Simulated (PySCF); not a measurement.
# C₃H₄BBrF₂: core binding energies at several levels of theory, part 4 of 4

PySCF 2.14.0. Atoms count from 0. The steps go on from the part before.

## (9) X-ray photoelectron lines: SCAN, X2C

What the job is given:

```
{"job": {"kind": "xps", "basis": "def2-TZVP"}, "charge": 0, "multiplicity": 1}
B      2.085702     0.527657     0.498242
C      0.658798     0.485866    -0.076606
F      0.333363     1.460244    -0.957204
C     -0.330131    -0.412555     0.166167
Br    -0.125713    -1.838766     1.352718
C     -1.685065    -0.309784    -0.466810
F     -2.170946    -1.532341    -0.819044
H      2.844598     1.367719     0.086164
H      2.425532    -0.264773     1.334721
H     -1.617667     0.334458    -1.356565
H     -2.381587     0.158044     0.254023
```

Level: delta-SCF UKS SCAN, def2-TZVP on the ionised atom, pcseg-1 elsewhere, spin-free X2C.

What it wrote:

```text
ground state, core basis on atom 0 (B), 148 functions
  cycle   1  E = -2939.83128407  |g| = 5.40e-01
  cycle   2  E = -2939.66037401  |g| = 1.07e+00
  cycle   3  E = -2939.87515081  |g| = 2.01e-01
  cycle   4  E = -2939.88393488  |g| = 9.23e-02
  cycle   5  E = -2939.88592698  |g| = 2.32e-02
  cycle   6  E = -2939.88606767  |g| = 9.64e-03
  cycle   7  E = -2939.88609405  |g| = 2.52e-03
  cycle   8  E = -2939.88609258  |g| = 8.00e-04
  cycle   9  E = -2939.88609663  |g| = 2.62e-04
  E(ground) = -2940.02967534 Eh
hole in B 1s of atom 0
  cycle   1  E = -2932.25985464  |g| = 1.13e+00
  cycle   2  E = -2930.25846667  |g| = 1.93e+00
  cycle   3  E = -2932.40455228  |g| = 7.26e-01
  cycle   4  E = -2932.65837663  |g| = 1.99e-01
  cycle   5  E = -2932.66538754  |g| = 1.68e-01
  cycle   6  E = -2932.68131217  |g| = 4.20e-02
  cycle   7  E = -2932.68336521  |g| = 3.05e-02
  cycle   8  E = -2932.68473210  |g| = 2.80e-02
  cycle   9  E = -2932.68589356  |g| = 1.75e-02
  cycle  10  E = -2932.68642045  |g| = 1.30e-02
  cycle  11  E = -2932.68651761  |g| = 4.73e-03
  cycle  12  E = -2932.68652405  |g| = 2.43e-03
  cycle  13  E = -2932.68652873  |g| = 1.01e-03
  cycle  14  E = -2932.68652944  |g| = 5.63e-04
  cycle  15  E = -2932.68653120  |g| = 2.51e-04
  E(ion) = -2932.83047702 Eh   <S^2> = 1.2227   hole on atom = 1.000   binding energy = 195.900 eV
ground state, core basis on atom 1 (C), 148 functions
  cycle   1  E = -2939.89799229  |g| = 2.05e-02
  cycle   2  E = -2939.89764613  |g| = 3.96e-02
  cycle   3  E = -2939.89806233  |g| = 9.45e-03
  cycle   4  E = -2939.89808049  |g| = 2.48e-03
  cycle   5  E = -2939.89808833  |g| = 8.05e-04
  cycle   6  E = -2939.89809189  |g| = 2.57e-04
  E(ground) = -2940.04152036 Eh
hole in C 1s of atom 1
  cycle   1  E = -2928.56226944  |g| = 1.48e+00
  cycle   2  E = -2923.93440090  |g| = 2.84e+00
  cycle   3  E = -2927.85230545  |g| = 1.65e+00
  cycle   4  E = -2928.96144128  |g| = 5.95e-01
  cycle   5  E = -2929.02380782  |g| = 4.54e-01
  cycle   6  E = -2929.11369543  |g| = 1.81e-01
  cycle   7  E = -2929.12881730  |g| = 2.48e-02
  cycle   8  E = -2929.12915123  |g| = 1.35e-02
  cycle   9  E = -2929.12927678  |g| = 5.90e-03
  cycle  10  E = -2929.12931283  |g| = 3.90e-03
  cycle  11  E = -2929.12934094  |g| = 2.20e-03
  cycle  12  E = -2929.12935241  |g| = 1.25e-03
  cycle  13  E = -2929.12935372  |g| = 4.57e-04
  E(ion) = -2929.27252633 Eh   <S^2> = 0.7912   hole on atom = 1.000   binding energy = 293.039 eV
ground state, core basis on atom 2 (F), 148 functions
  cycle   1  E = -2939.93280123  |g| = 6.05e-02
  cycle   2  E = -2939.93072573  |g| = 1.14e-01
  cycle   3  E = -2939.93312993  |g| = 2.32e-02
  cycle   4  E = -2939.93325782  |g| = 1.13e-02
  cycle   5  E = -2939.93328491  |g| = 1.30e-03
  cycle   6  E = -2939.93328642  |g| = 3.10e-04
  E(ground) = -2940.07714960 Eh
hole in F 1s of atom 2
  cycle   1  E = -2913.55368735  |g| = 2.46e+00
  cycle   2  E = -2911.55424826  |g| = 2.51e+00
  cycle   3  E = -2913.30994556  |g| = 1.26e+00
  cycle   4  E = -2914.35878079  |g| = 3.92e-01
  cycle   5  E = -2914.39847304  |g| = 2.59e-01
  cycle   6  E = -2914.42640139  |g| = 1.15e-01
  cycle   7  E = -2914.43340234  |g| = 2.42e-02
  cycle   8  E = -2914.43361388  |g| = 9.78e-03
  cycle   9  E = -2914.43365276  |g| = 2.64e-03
  cycle  10  E = -2914.43365516  |g| = 9.88e-04
  cycle  11  E = -2914.43365472  |g| = 5.16e-04
  cycle  12  E = -2914.43365795  |g| = 3.73e-04
  E(ion) = -2914.58408868 Eh   <S^2> = 0.7566   hole on atom = 1.000   binding energy = 693.702 eV
ground state, core basis on atom 3 (C), 148 functions
  cycle   1  E = -2939.89929065  |g| = 7.25e-02
  cycle   2  E = -2939.89705759  |g| = 1.34e-01
  cycle   3  E = -2939.90002338  |g| = 1.91e-02
  cycle   4  E = -2939.90011472  |g| = 6.43e-03
  cycle   5  E = -2939.90012746  |g| = 1.15e-03
  cycle   6  E = -2939.90012879  |g| = 4.73e-04
  E(ground) = -2940.04365278 Eh
hole in C 1s of atom 3
  cycle   1  E = -2928.56013804  |g| = 1.49e+00
  cycle   2  E = -2926.90970719  |g| = 2.28e+00
  cycle   3  E = -2928.94319400  |g| = 6.91e-01
  cycle   4  E = -2929.07907767  |g| = 4.18e-01
  cycle   5  E = -2929.13009682  |g| = 1.62e-01
  cycle   6  E = -2929.14208855  |g| = 4.43e-02
  cycle   7  E = -2929.14305133  |g| = 1.72e-02
  cycle   8  E = -2929.14327435  |g| = 8.95e-03
  cycle   9  E = -2929.14339420  |g| = 6.87e-03
  cycle  10  E = -2929.14347288  |g| = 3.89e-03
  cycle  11  E = -2929.14350059  |g| = 2.52e-03
  cycle  12  E = -2929.14350623  |g| = 6.90e-04
  cycle  13  E = -2929.14350552  |g| = 1.72e-04
  E(ion) = -2929.28386710 Eh   <S^2> = 0.8455   hole on atom = 1.000   binding energy = 292.789 eV
ground state, core basis on atom 5 (C), 148 functions
  cycle   1  E = -2939.89758689  |g| = 2.63e-02
  cycle   2  E = -2939.89720577  |g| = 4.72e-02
  cycle   3  E = -2939.89767811  |g| = 1.21e-02
  cycle   4  E = -2939.89771784  |g| = 4.51e-03
  cycle   5  E = -2939.89772522  |g| = 1.12e-03
  cycle   6  E = -2939.89772433  |g| = 2.63e-04
  E(ground) = -2940.04032729 Eh
hole in C 1s of atom 5
  cycle   1  E = -2928.54712423  |g| = 1.47e+00
  cycle   2  E = -2924.82816216  |g| = 2.64e+00
  cycle   3  E = -2925.89708994  |g| = 2.05e+00
  cycle   4  E = -2928.95730201  |g| = 5.64e-01
  cycle   5  E = -2929.01666780  |g| = 3.78e-01
  cycle   6  E = -2929.06551338  |g| = 2.07e-01
  cycle   7  E = -2929.08636411  |g| = 3.64e-02
  cycle   8  E = -2929.08699889  |g| = 1.58e-02
  cycle   9  E = -2929.08713433  |g| = 4.91e-03
  cycle  10  E = -2929.08715818  |g| = 2.02e-03
  cycle  11  E = -2929.08716755  |g| = 1.24e-03
  cycle  12  E = -2929.08717221  |g| = 8.42e-04
  cycle  13  E = -2929.08717291  |g| = 6.71e-04
  cycle  14  E = -2929.08717248  |g| = 4.81e-04
  E(ion) = -2929.22951161 Eh   <S^2> = 0.7719   hole on atom = 1.000   binding energy = 294.177 eV
ground state, core basis on atom 6 (F), 148 functions
  cycle   1  E = -2939.93345002  |g| = 5.63e-02
  cycle   2  E = -2939.93287114  |g| = 7.96e-02
  cycle   3  E = -2939.93376150  |g| = 1.19e-02
  cycle   4  E = -2939.93378163  |g| = 4.77e-03
  cycle   5  E = -2939.93378454  |g| = 1.48e-03
  cycle   6  E = -2939.93378806  |g| = 3.51e-04
  E(ground) = -2940.07789934 Eh
hole in F 1s of atom 6
  cycle   1  E = -2913.57212624  |g| = 2.46e+00
  cycle   2  E = -2912.49945281  |g| = 2.24e+00
  cycle   3  E = -2913.83378821  |g| = 1.02e+00
  cycle   4  E = -2914.31396740  |g| = 4.85e-01
  cycle   5  E = -2914.36640259  |g| = 3.43e-01
  cycle   6  E = -2914.43459746  |g| = 7.27e-02
  cycle   7  E = -2914.43670032  |g| = 2.31e-02
  cycle   8  E = -2914.43690752  |g| = 9.37e-03
  cycle   9  E = -2914.43694789  |g| = 1.46e-03
  cycle  10  E = -2914.43694638  |g| = 8.66e-04
  cycle  11  E = -2914.43694658  |g| = 4.53e-04
  E(ion) = -2914.58705196 Eh   <S^2> = 0.7565   hole on atom = 1.000   binding energy = 693.641 eV
```

Wall time 49 s (1 thread of Arm Neoverse V1, shared host); peak memory 0.47 GiB.

Binding energies by hole, beside the orbital energy of the ground state; the difference holds orbital relaxation and, for a density functional, its self-interaction error:

| hole | stands for | environment | ΔSCF (eV) | −ε (eV) | ⟨S²⟩ |
| --- | --- | --- | --- | --- | --- |
| B1s on B0 | B0 | boron bonded to C, 2 H | 195.90 (doubtful) | 180.6 | 1.223 |
| C1s on C1 | C1 | fully substituted alkene carbon bonded to F | 293.04 | 276.1 | 0.791 |
| F1s on F2 | F2 | vinylic fluorine | 693.70 | 667.5 | 0.757 |
| C1s on C3 | C3 | fully substituted alkene carbon bonded to Br | 292.79 | 276.2 | 0.845 |
| C1s on C5 | C5 | allylic sp3 CH2 bonded to F | 294.18 | 276.5 | 0.772 |
| F1s on F6 | F6 | fluorine on an sp3 carbon | 693.64 | 667.0 | 0.756 |

Doubtful: the ion did not converge, its hole moved, or its ⟨S²⟩ is well above 0.75. Rows just under that mark are hardly safer.

## (10) Core holes by ΔSCF: SCAN, non-relativistic

The job, as its differences from that of step 9:

```diff
@@ -1,2 +1,2 @@
-{"job": {"kind": "xps", "basis": "def2-TZVP"}, "charge": 0, "multiplicity": 1}
+{"job": {"kind": "xps", "x2c": false}, "charge": 0, "multiplicity": 1}
 B      2.085702     0.527657     0.498242
```

With the program's defaults for keys left out, this is: delta-SCF UKS SCAN, pcX-2 on the ionised atom, pcseg-1 elsewhere, non-relativistic.

What it wrote:

```text
ground state, core basis on atom 0 (B), 162 functions
  cycle   1  E = -2914.81524993  |g| = 5.33e-01
  cycle   2  E = -2914.64817240  |g| = 1.05e+00
  cycle   3  E = -2914.85831512  |g| = 2.05e-01
  cycle   4  E = -2914.86747308  |g| = 8.79e-02
  cycle   5  E = -2914.86916522  |g| = 2.51e-02
  cycle   6  E = -2914.86933980  |g| = 9.57e-03
  cycle   7  E = -2914.86936760  |g| = 2.69e-03
  cycle   8  E = -2914.86937040  |g| = 7.90e-04
  cycle   9  E = -2914.86937093  |g| = 1.89e-04
  E(ground) = -2915.01157897 Eh
hole in B 1s of atom 0
  cycle   1  E = -2907.24474394  |g| = 1.15e+00
  cycle   2  E = -2905.10499762  |g| = 2.10e+00
  cycle   3  E = -2907.46027880  |g| = 6.76e-01
  cycle   4  E = -2907.65961363  |g| = 2.17e-01
  cycle   5  E = -2907.66936099  |g| = 1.47e-01
  cycle   6  E = -2907.68276005  |g| = 3.23e-02
  cycle   7  E = -2907.68428383  |g| = 4.00e-02
  cycle   8  E = -2907.68563100  |g| = 2.40e-02
  cycle   9  E = -2907.68633508  |g| = 2.15e-02
  cycle  10  E = -2907.68660084  |g| = 1.10e-02
  cycle  11  E = -2907.68667037  |g| = 3.82e-03
  cycle  12  E = -2907.68667479  |g| = 1.85e-03
  cycle  13  E = -2907.68668137  |g| = 5.12e-04
  cycle  14  E = -2907.68668013  |g| = 1.49e-04
  E(ion) = -2907.82839445 Eh   <S^2> = 1.2431   hole on atom = 1.000   binding energy = 195.464 eV
ground state, core basis on atom 1 (C), 162 functions
  cycle   1  E = -2914.88230149  |g| = 4.21e-02
  cycle   2  E = -2914.88199540  |g| = 3.69e-02
  cycle   3  E = -2914.88196519  |g| = 3.89e-02
  cycle   4  E = -2914.88238819  |g| = 4.72e-03
  cycle   5  E = -2914.88239027  |g| = 1.13e-03
  cycle   6  E = -2914.88238995  |g| = 3.78e-04
  E(ground) = -2915.02373326 Eh
hole in C 1s of atom 1
  cycle   1  E = -2903.54680593  |g| = 1.51e+00
  cycle   2  E = -2898.85167725  |g| = 3.02e+00
  cycle   3  E = -2903.04885361  |g| = 1.52e+00
  cycle   4  E = -2903.98771426  |g| = 5.83e-01
  cycle   5  E = -2904.02324189  |g| = 4.47e-01
  cycle   6  E = -2904.11628803  |g| = 1.71e-01
  cycle   7  E = -2904.13005867  |g| = 3.15e-02
  cycle   8  E = -2904.13061249  |g| = 1.25e-02
  cycle   9  E = -2904.13071651  |g| = 6.03e-03
  cycle  10  E = -2904.13074391  |g| = 3.50e-03
  cycle  11  E = -2904.13076327  |g| = 1.89e-03
  cycle  12  E = -2904.13077223  |g| = 1.16e-03
  cycle  13  E = -2904.13077174  |g| = 5.13e-04
  cycle  14  E = -2904.13077428  |g| = 1.87e-04
  E(ion) = -2904.27236464 Eh   <S^2> = 0.7912   hole on atom = 1.000   binding energy = 292.560 eV
ground state, core basis on atom 2 (F), 162 functions
  cycle   1  E = -2914.91813212  |g| = 6.59e-02
  cycle   2  E = -2914.91676636  |g| = 8.96e-02
  cycle   3  E = -2914.91807385  |g| = 3.72e-02
  cycle   4  E = -2914.91832509  |g| = 1.97e-02
  cycle   5  E = -2914.91843032  |g| = 1.11e-03
  cycle   6  E = -2914.91843080  |g| = 4.31e-04
  E(ground) = -2915.06094081 Eh
hole in F 1s of atom 2
  cycle   1  E = -2888.56375576  |g| = 2.58e+00
  cycle   2  E = -2886.53628085  |g| = 2.75e+00
  cycle   3  E = -2888.41918186  |g| = 1.22e+00
  cycle   4  E = -2889.36516667  |g| = 4.46e-01
  cycle   5  E = -2889.44297364  |g| = 2.19e-01
  cycle   6  E = -2889.46013139  |g| = 1.19e-01
  cycle   7  E = -2889.46779375  |g| = 2.65e-02
  cycle   8  E = -2889.46807645  |g| = 1.01e-02
  cycle   9  E = -2889.46810947  |g| = 2.79e-03
  cycle  10  E = -2889.46811960  |g| = 1.01e-03
  cycle  11  E = -2889.46811863  |g| = 5.19e-04
  cycle  12  E = -2889.46812111  |g| = 3.63e-04
  E(ion) = -2889.61728088 Eh   <S^2> = 0.7573   hole on atom = 1.000   binding energy = 692.357 eV
ground state, core basis on atom 3 (C), 162 functions
  cycle   1  E = -2914.88212053  |g| = 8.33e-02
  cycle   2  E = -2914.87992554  |g| = 1.35e-01
  cycle   3  E = -2914.88283338  |g| = 2.42e-02
  cycle   4  E = -2914.88285084  |g| = 2.21e-02
  cycle   5  E = -2914.88298223  |g| = 2.18e-03
  cycle   6  E = -2914.88298498  |g| = 5.54e-04
  cycle   7  E = -2914.88298437  |g| = 1.61e-04
  E(ground) = -2915.02438234 Eh
hole in C 1s of atom 3
  cycle   1  E = -2903.54507119  |g| = 1.52e+00
  cycle   2  E = -2901.83548324  |g| = 2.45e+00
  cycle   3  E = -2903.99641649  |g| = 6.11e-01
  cycle   4  E = -2904.05950794  |g| = 4.86e-01
  cycle   5  E = -2904.13425312  |g| = 1.51e-01
  cycle   6  E = -2904.14422847  |g| = 4.18e-02
  cycle   7  E = -2904.14496380  |g| = 2.15e-02
  cycle   8  E = -2904.14523750  |g| = 8.92e-03
  cycle   9  E = -2904.14533018  |g| = 7.14e-03
  cycle  10  E = -2904.14540365  |g| = 3.87e-03
  cycle  11  E = -2904.14542841  |g| = 2.20e-03
  cycle  12  E = -2904.14543286  |g| = 6.44e-04
  cycle  13  E = -2904.14543433  |g| = 1.80e-04
  E(ion) = -2904.28427398 Eh   <S^2> = 0.8473   hole on atom = 1.000   binding energy = 292.253 eV
ground state, core basis on atom 5 (C), 162 functions
  cycle   1  E = -2914.88169114  |g| = 4.15e-02
  cycle   2  E = -2914.88159722  |g| = 2.76e-02
  cycle   3  E = -2914.88152866  |g| = 3.07e-02
  cycle   4  E = -2914.88174682  |g| = 8.92e-03
  cycle   5  E = -2914.88176753  |g| = 1.27e-03
  cycle   6  E = -2914.88177063  |g| = 3.68e-04
  E(ground) = -2915.02236881 Eh
hole in C 1s of atom 5
  cycle   1  E = -2903.53198781  |g| = 1.50e+00
  cycle   2  E = -2899.71894217  |g| = 2.82e+00
  cycle   3  E = -2902.15887811  |g| = 1.87e+00
  cycle   4  E = -2904.01273263  |g| = 4.30e-01
  cycle   5  E = -2904.02552349  |g| = 3.83e-01
  cycle   6  E = -2904.07480402  |g| = 1.55e-01
  cycle   7  E = -2904.08664326  |g| = 3.33e-02
  cycle   8  E = -2904.08711110  |g| = 1.70e-02
  cycle   9  E = -2904.08727039  |g| = 5.03e-03
  cycle  10  E = -2904.08729061  |g| = 2.21e-03
  cycle  11  E = -2904.08730025  |g| = 1.27e-03
  cycle  12  E = -2904.08730344  |g| = 1.01e-03
  cycle  13  E = -2904.08730799  |g| = 7.10e-04
  cycle  14  E = -2904.08730828  |g| = 4.91e-04
  E(ion) = -2904.22814119 Eh   <S^2> = 0.7734   hole on atom = 1.000   binding energy = 293.726 eV
ground state, core basis on atom 6 (F), 162 functions
  cycle   1  E = -2914.91880395  |g| = 6.17e-02
  cycle   2  E = -2914.91857202  |g| = 5.10e-02
  cycle   3  E = -2914.91883370  |g| = 2.99e-02
  cycle   4  E = -2914.91895227  |g| = 4.78e-03
  cycle   5  E = -2914.91895503  |g| = 1.09e-03
  cycle   6  E = -2914.91895605  |g| = 6.05e-04
  cycle   7  E = -2914.91895772  |g| = 1.28e-04
  E(ground) = -2915.06169033 Eh
hole in F 1s of atom 6
  cycle   1  E = -2888.58198079  |g| = 2.57e+00
  cycle   2  E = -2887.47009699  |g| = 2.50e+00
  cycle   3  E = -2888.94045627  |g| = 9.67e-01
  cycle   4  E = -2889.32320732  |g| = 5.23e-01
  cycle   5  E = -2889.40679019  |g| = 3.31e-01
  cycle   6  E = -2889.46965355  |g| = 6.98e-02
  cycle   7  E = -2889.47164206  |g| = 2.22e-02
  cycle   8  E = -2889.47182356  |g| = 9.92e-03
  cycle   9  E = -2889.47186710  |g| = 1.48e-03
  cycle  10  E = -2889.47186809  |g| = 7.87e-04
  cycle  11  E = -2889.47186609  |g| = 4.61e-04
  E(ion) = -2889.62051198 Eh   <S^2> = 0.7571   hole on atom = 1.000   binding energy = 692.290 eV
```

Wall time 50 s (1 thread of Arm Neoverse V1, shared host); peak memory 0.55 GiB.

Binding energies by hole, beside the orbital energy of the ground state; the difference holds orbital relaxation and, for a density functional, its self-interaction error:

| hole | stands for | environment | ΔSCF (eV) | −ε (eV) | ⟨S²⟩ |
| --- | --- | --- | --- | --- | --- |
| B1s on B0 | B0 | boron bonded to C, 2 H | 195.46 (doubtful) | 180.6 | 1.243 |
| C1s on C1 | C1 | fully substituted alkene carbon bonded to F | 292.56 | 276.1 | 0.791 |
| F1s on F2 | F2 | vinylic fluorine | 692.36 | 666.8 | 0.757 |
| C1s on C3 | C3 | fully substituted alkene carbon bonded to Br | 292.25 | 276.2 | 0.847 |
| C1s on C5 | C5 | allylic sp3 CH2 bonded to F | 293.73 | 276.5 | 0.773 |
| F1s on F6 | F6 | fluorine on an sp3 carbon | 692.29 | 666.3 | 0.757 |

Doubtful: the ion did not converge, its hole moved, or its ⟨S²⟩ is well above 0.75. Rows just under that mark are hardly safer.

## (11) Summary of results

This closing draws on all 4 parts.

```
                                                  quantity                               value
                                               point group                                  C1
                      rotational constants (main isotopes)                2.10, 1.42, 0.87 GHz
                          C1s binding energies, SCAN/pcX-2  C5 293.82, C1 292.65, C3 292.35 eV
                          F1s binding energies, SCAN/pcX-2             F2 692.99, F6 692.93 eV
                         C1s binding energies, B3LYP/pcX-2  C5 293.86, C1 292.68, C3 292.40 eV
                         F1s binding energies, B3LYP/pcX-2             F2 692.64, F6 692.58 eV
                          C1s binding energies, PBE0/pcX-2  C5 293.32, C1 292.21, C3 291.97 eV
                          F1s binding energies, PBE0/pcX-2             F2 692.10, F6 692.02 eV
                           C1s binding energies, PBE/pcX-2  C5 292.79, C1 291.68, C3 291.44 eV
                           F1s binding energies, PBE/pcX-2             F2 691.81, F6 691.75 eV
                            F1s binding energies, HF/pcX-2             F2 692.12, F6 692.01 eV
C1s binding energies, HF/pcX-2 (standing for 1 of 3 atoms)                        C5 293.97 eV
                          C1s binding energies, SCAN/pcX-1  C5 293.81, C1 292.68, C3 292.37 eV
                          F1s binding energies, SCAN/pcX-1             F2 693.15, F6 693.03 eV
                      C1s binding energies, SCAN/def2-TZVP  C5 294.18, C1 293.04, C3 292.79 eV
                      F1s binding energies, SCAN/def2-TZVP             F2 693.70, F6 693.64 eV
        C1s binding energies, SCAN/pcX-2, non-relativistic  C5 293.73, C1 292.56, C3 292.25 eV
        F1s binding energies, SCAN/pcX-2, non-relativistic             F2 692.36, F6 692.29 eV
```

**Reading.** Single values in the summary come from the first sound run of each kind (SCAN/pcX-2), which need not be the best level. The start of the PBE0/def2-SVP relaxation was shaken at random by about 0.01 Å, so part of the energy gained, and of the first lengths quoted, undoes that. Over 9 steps the energy fell by 0.174 eV; of the close pairs, B0–H8 changed most, 1.136 to 1.201 Å. No frequency check was run at this level, so the end point may be a saddle. At SCAN/pcX-2: C5 (allylic sp3 CH2 bonded to F) binds its C1s electron 1.47 eV more tightly than C3 (fully substituted alkene carbon bonded to Br). At B3LYP/pcX-2: the F1s levels computed lie within 0.06 eV of one another, too close to rank. At PBE0/pcX-2: F2 (vinylic fluorine) binds its F1s electron 0.08 eV more tightly than F6 (fluorine on an sp3 carbon). At SCAN/pcX-1: The C1s levels kept as sound span 1.44 eV, from C3 (fully substituted alkene carbon bonded to Br) up to C5 (allylic sp3 CH2 bonded to F). At SCAN/pcX-2, non-relativistic: The C1s levels kept as sound span 1.47 eV, from C3 (fully substituted alkene carbon bonded to Br) up to C5 (allylic sp3 CH2 bonded to F).
